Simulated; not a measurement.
# CsGe3: one candidate of a structure search, part 2 of 2

Aim: relax a trial structure of CsGe3 and see where it ends.

DFT PBE, scalar-relativistic, plane waves, PAW. The steps go on from the part before.

### Step 4. Full relaxation

The end of the coarse run is made exact in the group found at a tolerance of 0.06 Å and reduced to its primitive cell.

The input, input.yaml:

```yaml
crystal:
  lattice:
    - [5.9640201426, 0.0, 0.0]
    - [0.0, 5.9640201426, 0.0]
    - [0.0, 0.0, 5.9640201426]
  atoms:
    - { symbol: Cs, position: [0.5, 0.5, 0.5] }
    - { symbol: Ge, position: [0.0, 0.5, 0.5] }
    - { symbol: Ge, position: [0.5, 0.0, 0.5] }
    - { symbol: Ge, position: [0.5, 0.5, 0.0] }
basis:
  ecutwfc: 420
kpoints:
  mp_grid: { grid: [8, 8, 8] }
hamiltonian:
  xc: pbe
scf:
  occupations: { method: gaussian, width: 0.1 }
output:
  forces: true
  stress: true
  eigenvalues: true
  write_density: true
  write_potential: true
  elf: true
  volumetric_format: npy
relax:
  adjacent_minimum: "off"
  f_tol: 0.01
  max_steps: 80
  cell: { stress_tol: 0.05 }
```

Started as:

```
> dft run input.yaml --threads 1 --pin off --max-ram 2048MiB --backend cpu --events-out ev --progress --plain --runs-dir out
```

Log (excerpt; [...] marks lines left out):

```text
Warning: RAYON_NUM_THREADS=1 ignored (pool sized by the plan → 1); use --threads N
[...]
Pseudopotentials: kind: paw
Pseudopotential: Cs, paw, valence charge 9, recommended cutoff 420 eV (normal), Cs.paw
Pseudopotential: Ge, paw, valence charge 14, recommended cutoff 420 eV (normal), Ge.paw
Functional definition: PBE
[...]
Crystal: 4 atoms, lattice volume = 212.137 Å³
Basis set: ecut = 420 eV, 4139 PW (Γ), exchange–correlation on 80×80×80 points (8 copies of the dense FFT grid, shifted against one another)
Bands: 31, of which v1, the nominal top of the filled ones, is band 26 counted from 1 (25 counted from 0)
Symmetry: 48 space group operations
Space group: Pm-3m (ITA 221), of the structure as read, at distance tolerance 6.0e-5 Å
k-points: 35 of 512
[...]
SCF iter   1: F=—  HF=-18547.384896 eV  |F-HF|=—  |Δ(HF+E_count)|=         —  Δρ=8.41e-3  dr2=5.10e-1  ethr=1.77e-3  ⟨swp⟩=7.1  Hψ=4731  notcnv=0
[...]
WARN: The input density's exchange-correlation potential varies sharply where the density is thin. Do not read a vacuum level from v_tot or v_xc, or from such a field of the output density. On a cell that repeats whose density bears no net charge and no dipole along the vacuum's axis use [...]
--- Forces (eV/Å), atoms counted from 1 ---
  atom   1  Cs     0.00000000    -0.00000000     0.00000000
  atom   2  Ge     0.00000000     0.00000000     0.00000000
  atom   3  Ge     0.00000000    -0.00000000     0.00000000
  atom   4  Ge    -0.00000000    -0.00000000     0.00000000
[...]
--- Stress (GPa, compression-positive) ---
        0.047123       0.000000       0.000000
        0.000000       0.047123      -0.000000
        0.000000      -0.000000       0.047123
  P = ⅓ Tr σ = 0.0471 GPa (0.471 kbar)
--- Band table (eV; the first three rows and the last of 35) ---
[...]
--- Relaxed structure (3 steps of the walk, 3 accepted, 1 SCFs on fresh bases) ---
  F+E_penalty+E_count = -18547.21937722 eV   max|allowed force component| = 6.163e-30 eV/Å   (the final SCF, on the basis selected at the relaxed cell)
  cell:  # Å, volume = 225.8470 Å³
    - [6.089824906430447, -6.283346443563357e-33, 7.703719777548943e-34]
    - [-4.229021169550305e-33, 6.089824906430447, 0.0]
    - [7.703719777548943e-34, 0.0, 6.089824906430447]
  atoms:
    - { symbol: Cs, position: [0.5, 0.5, 0.5] }
    - { symbol: Ge, position: [1.571232844592479e-45, 0.5, 0.5] }
    - { symbol: Ge, position: [0.5, 2.496576060402918e-46, 0.5] }
    - { symbol: Ge, position: [0.5, 0.5, 2.4482524744444512e-48] }
```

Run time: 64 s. Hardware: 1 thread of Arm Neoverse V1, shared host; peak memory 0.55 GiB.

The steps of the relaxation:

```
step  energy from step 1 (eV/cell)  largest force component (eV/Å)  pressure (GPa)  volume (Å³)
   1                        0.0000                          0.0000            0.62       212.14
   2                       -0.0159                          0.0000            0.37       217.42
   3                       -0.0261                          0.0000            0.04       225.85
   4                       -0.0268                          0.0000            0.05       225.85
```

Step 1 is the start. Step 4 repeats the geometry before it on a plane-wave basis chosen anew for that cell, so its energy need not be comparable with the rows above.

|  | before | after | change |
| --- | --- | --- | --- |
| a (Å) | 5.964 | 6.090 | +2.1 % |
| b (Å) | 5.964 | 6.090 | +2.1 % |
| c (Å) | 5.964 | 6.090 | +2.1 % |
| volume (Å³/atom) | 53.03 | 56.46 | +6.5 % |
| shortest distance (Å) | 2.982 | 3.045 | +2.1 % |
| space group (0.01 Å) | Pm-3m | Pm-3m | same |

Forces and stress were held to the start's 48 operations: a distortion of lower symmetry was not tested.

Density in a lattice plane of the grid's cell (edges 6.09 and 6.09 Å, at 0.500 of the third edge), which holds Cs and Ge.

Ten even steps from ' ' (-0.05 e/Å³) to '@' (44.97 e/Å³):
```
                      ::--::                    
                                                
                                                
                                                
                                                
                                                
                                                
                                                
==::                                          ::
@@++..                                      ..++
==::                                          ::
                                                
                                                
                                                
                                                
                                                
                                                
                                                
                      ::--::                    
                      ++@@++                    
```
Columns run along the first of these edges and rows up along the second, over one cell in 24 and 20 even steps from the bottom left corner. Atoms in the plane (fractional): Cs at (0.50, 0.50), Ge at (0.00, 0.50), Ge at (0.50, 0.00).

ELF in the same plane.

Ten even steps from ' ' (0.00) to '@' (0.86):
```
      ..::==**##++==--..  ..--==++##**==::..    
      ....--++****++++------++++****++--....    
::........::--++****++++++++++****++--::........
====--::......::--==============--::......::--==
****++==::........::::------::::........::==++**
********==::....::==++**##**++==::....::==******
++++++**++--..::++%%@@@@@@@@@@%%++::..--++**++++
----==++++==::==%%@@@@%%%%%%@@@@%%==::==++++==--
    --++++==--++@@@@##--..--##@@@@++--==++++--  
    ::==++==--**@@@@**      **@@@@**--==++==::  
    --++++==--++@@@@##--..--##@@@@++--==++++--  
----==++++==::==%%@@@@%%%%%%@@@@%%==::==++++==--
++++++**++--..::++%%@@@@@@@@@@%%++::..--++**++++
********==::....::==++**##**++==::....::==******
****++==::........::::------::::........::==++**
====--::......::--==============--::......::--==
::........::--++****++++++++++****++--::........
      ....--++****++++------++++****++--....    
      ..::==**##++==--..  ..--==++##**==::..    
      ..::==****++==..      ..==++****==::..    
```
Columns run along the first of these edges and rows up along the second, over one cell in 24 and 20 even steps from the bottom left corner. Atoms in the plane (fractional): Cs at (0.50, 0.50), Ge at (0.00, 0.50), Ge at (0.50, 0.00).

Both are smooth fields of the valence electrons: close to the nuclei they are not physical.

Outside the cores ELF peaks at 0.61 beside Ge, off the lines to its neighbours, 1.3 Å from Ge.

### Step 5. Relaxation repeated from the relaxed cell

input.yaml, as its differences from that of step 4:

```diff
@@ -2,5 +2,5 @@
   lattice:
-    - [5.9640201426, 0.0, 0.0]
-    - [0.0, 5.9640201426, 0.0]
-    - [0.0, 0.0, 5.9640201426]
+    - [6.0898249064, 0.0, 0.0]
+    - [0.0, 6.0898249064, 0.0]
+    - [0.0, 0.0, 6.0898249064]
   atoms:
@@ -22,6 +22,2 @@
   eigenvalues: true
-  write_density: true
-  write_potential: true
-  elf: true
-  volumetric_format: npy
 relax:
```

Started as:

```
> dft run input.yaml --threads 1 --pin off --max-ram 2048MiB --backend cpu --events-out ev --progress --plain --runs-dir out
```

Log (excerpt; [...] marks lines left out):

```text
Warning: RAYON_NUM_THREADS=1 ignored (pool sized by the plan → 1); use --threads N
[...]
[... 4 set-up lines as earlier in the session ...]
[...]
Crystal: 4 atoms, lattice volume = 225.847 Å³
Basis set: ecut = 420 eV, 4385 PW (Γ), exchange–correlation on 90×90×90 points (8 copies of the dense FFT grid, shifted against one another)
Bands: 31, of which v1, the nominal top of the filled ones, is band 26 counted from 1 (25 counted from 0)
[... 1 set-up line as earlier in the session ...]
Space group: Pm-3m (ITA 221), of the structure as read, at distance tolerance 6.1e-5 Å
k-points: 35 of 512
[...]
SCF iter   1: F=—  HF=-18547.348990 eV  |F-HF|=—  |Δ(HF+E_count)|=         —  Δρ=7.14e-3  dr2=3.54e-1  ethr=1.77e-3  ⟨swp⟩=7.4  Hψ=4734  notcnv=0
[...]
  atom   1  Cs     0.00000000    -0.00000000    -0.00000000
  atom   2  Ge     0.00000000     0.00000000     0.00000000
  atom   3  Ge     0.00000000    -0.00000000     0.00000000
  atom   4  Ge     0.00000000    -0.00000000     0.00000000
[...]
--- Stress (GPa, compression-positive) ---
        0.047125       0.000000       0.000000
       -0.000000       0.047125       0.000000
        0.000000       0.000000       0.047125
  P = ⅓ Tr σ = 0.0471 GPa (0.471 kbar)
--- Band table (eV; the first three rows and the last of 35) ---
[...]
--- Relaxed structure (1 steps of the walk, 1 accepted, 1 SCFs on fresh bases) ---
  F+E_penalty+E_count = -18547.21937722 eV   max|allowed force component| = 3.152e-29 eV/Å   (the final SCF, on the basis selected at the relaxed cell)
  cell:  # Å, volume = 225.8470 Å³
    - [6.0898249064, 0.0, 0.0]
    - [0.0, 6.0898249064, 0.0]
    - [0.0, 0.0, 6.0898249064]
  atoms:
    - { symbol: Cs, position: [0.5, 0.5, 0.5] }
    - { symbol: Ge, position: [0.0, 0.5, 0.5] }
    - { symbol: Ge, position: [0.5, 0.0, 0.5] }
    - { symbol: Ge, position: [0.5, 0.5, 0.0] }
```

Wall time 32 s (1 thread of Arm Neoverse V1, shared host); peak memory 0.56 GiB.

Relaxation path:

| step | E - E(step 1) (eV/cell) | largest force component (eV/Å) | pressure (GPa) | volume (Å³) |
| --- | --- | --- | --- | --- |
| 1 | 0.0000 | 0.0000 | 0.05 | 225.85 |
| 2 | 0.0000 | 0.0000 | 0.05 | 225.85 |

Step 1 is the start. Step 2 repeats the geometry before it on a plane-wave basis chosen anew for that cell, so its energy need not be comparable with the rows above.

|  | before | after | change |
| --- | --- | --- | --- |
| a (Å) | 6.090 | 6.090 | 0.0 % |
| b (Å) | 6.090 | 6.090 | 0.0 % |
| c (Å) | 6.090 | 6.090 | 0.0 % |
| volume (Å³/atom) | 56.46 | 56.46 | 0.0 % |
| shortest distance (Å) | 3.045 | 3.045 | 0.0 % |
| space group (0.01 Å) | Pm-3m | Pm-3m | same |

The run keeps the 48 symmetry operations of the start, so it could not have lowered the symmetry.

### Step 6. Variant: xc_grid 4, occupations.width 0.01, scf.algorithm direct_min

input.yaml, as its differences from that of step 5:

```diff
@@ -12,2 +12,3 @@
   ecutwfc: 420
+  xc_grid: 4
 kpoints:
@@ -17,11 +18,7 @@
 scf:
-  occupations: { method: gaussian, width: 0.1 }
+  occupations: { method: gaussian, width: 0.01 }
+  algorithm: direct_min
 output:
   forces: true
+  eigenvalues: true
   stress: true
-  eigenvalues: true
-relax:
-  adjacent_minimum: "off"
-  f_tol: 0.01
-  max_steps: 80
-  cell: { stress_tol: 0.05 }
```

Started as:

```
> dft run input.yaml --threads 1 --pin off --max-ram 2048MiB --backend cpu --events-out ev --progress --plain --runs-dir out
```

Log (excerpt; [...] marks lines left out):

```text
Warning: RAYON_NUM_THREADS=1 ignored (pool sized by the plan → 1); use --threads N
[...]
[... 4 set-up lines as earlier in the session ...]
[...]
Crystal: 4 atoms, lattice volume = 225.847 Å³
Basis set: ecut = 420 eV, 4385 PW (Γ), exchange–correlation on 180×180×180 points (64 copies of the dense FFT grid, shifted against one another)
Bands: 31, of which v1, the nominal top of the filled ones, is band 26 counted from 1 (25 counted from 0)
[... 2 set-up lines as earlier in the session ...]
k-points: 35 of 512
[...]
SCF iter   1: F=—  HF=-18547.329189 eV  |F-HF|=—  |Δ(HF+E_count)|=         —  Δρ=7.07e-3  dr2=3.55e-1  ethr=1.77e-3  ⟨swp⟩=5.7  Hψ=4169  notcnv=0
[...]
SCF converged after 6 iterations
Stability not checked: this state was not tested for a lower state beside it, because a direct minimisation reached the state, and no test of it is asked (direct_minimisation; see scf.lower_state_search)
Free energy (F): -18547.198401 eV
[...]
E sigma→0 (E₀):  -18547.198210 eV
Entropy (-TS):   -0.000383 eV (-0.096 meV/atom)
Fermi energy:    1.682768 eV
[...]
--- Forces (eV/Å), atoms counted from 1 ---
  atom   1  Cs     0.00000000    -0.00000000     0.00000000
  atom   2  Ge     0.00000000    -0.00000000     0.00000000
  atom   3  Ge     0.00000000    -0.00000000     0.00000000
  atom   4  Ge     0.00000000     0.00000000     0.00000000
[...]
--- Stress (GPa, compression-positive) ---
       -0.001725       0.000000       0.000000
       -0.000000      -0.001725       0.000000
        0.000000       0.000000      -0.001725
  P = ⅓ Tr σ = -0.0017 GPa (-0.017 kbar)
--- Band table (eV; the first three rows and the last of 35) ---
[...]
```

It took 59 s on 1 thread of Arm Neoverse V1, shared host; peak memory 0.91 GiB.

| run | ending | energy change | pressure (GPa) | gap (eV) | force (eV/Å) | cycles | time |
| --- | --- | --- | --- | --- | --- | --- | --- |
| step 5 | converged | 0 | 0.0 | 0.00 | 0.00 | - | 32 s |
| variant | converged | +0.4 meV/atom (σ→0) | 0.0 | 0.00 | 0.00 | 6 | 59 s |

Changing the numerical grids, smearing and solver hardly moves the energy: +0.4 meV/atom.

### Step 7. Summary of results

What follows sums up all 2 parts. Changes of volume or cell count from the first structure of part 1.

| quantity | value |
| --- | --- |
| symmetry at the end (tolerance 0.05 Å) | space group Pm-3m (No. 221) |
| conventional cell | a = 6.090 Å, b = 6.090 Å, c = 6.090 Å, α = 90.00°, β = 90.00°, γ = 90.00° |
| volume | 56.46 Å³/atom |
| energy over the elements | +2.13 eV/atom |
| gap on the mesh | none (metal) |

What this shows: The space group Pm-3m (No. 221) is kept, and the volume per atom grows by 205.0 % from the first guess. The formation energy is positive, so the separate elements lie lower. No finished test with a distortion of lower symmetry is shown, so the end may be a saddle point.
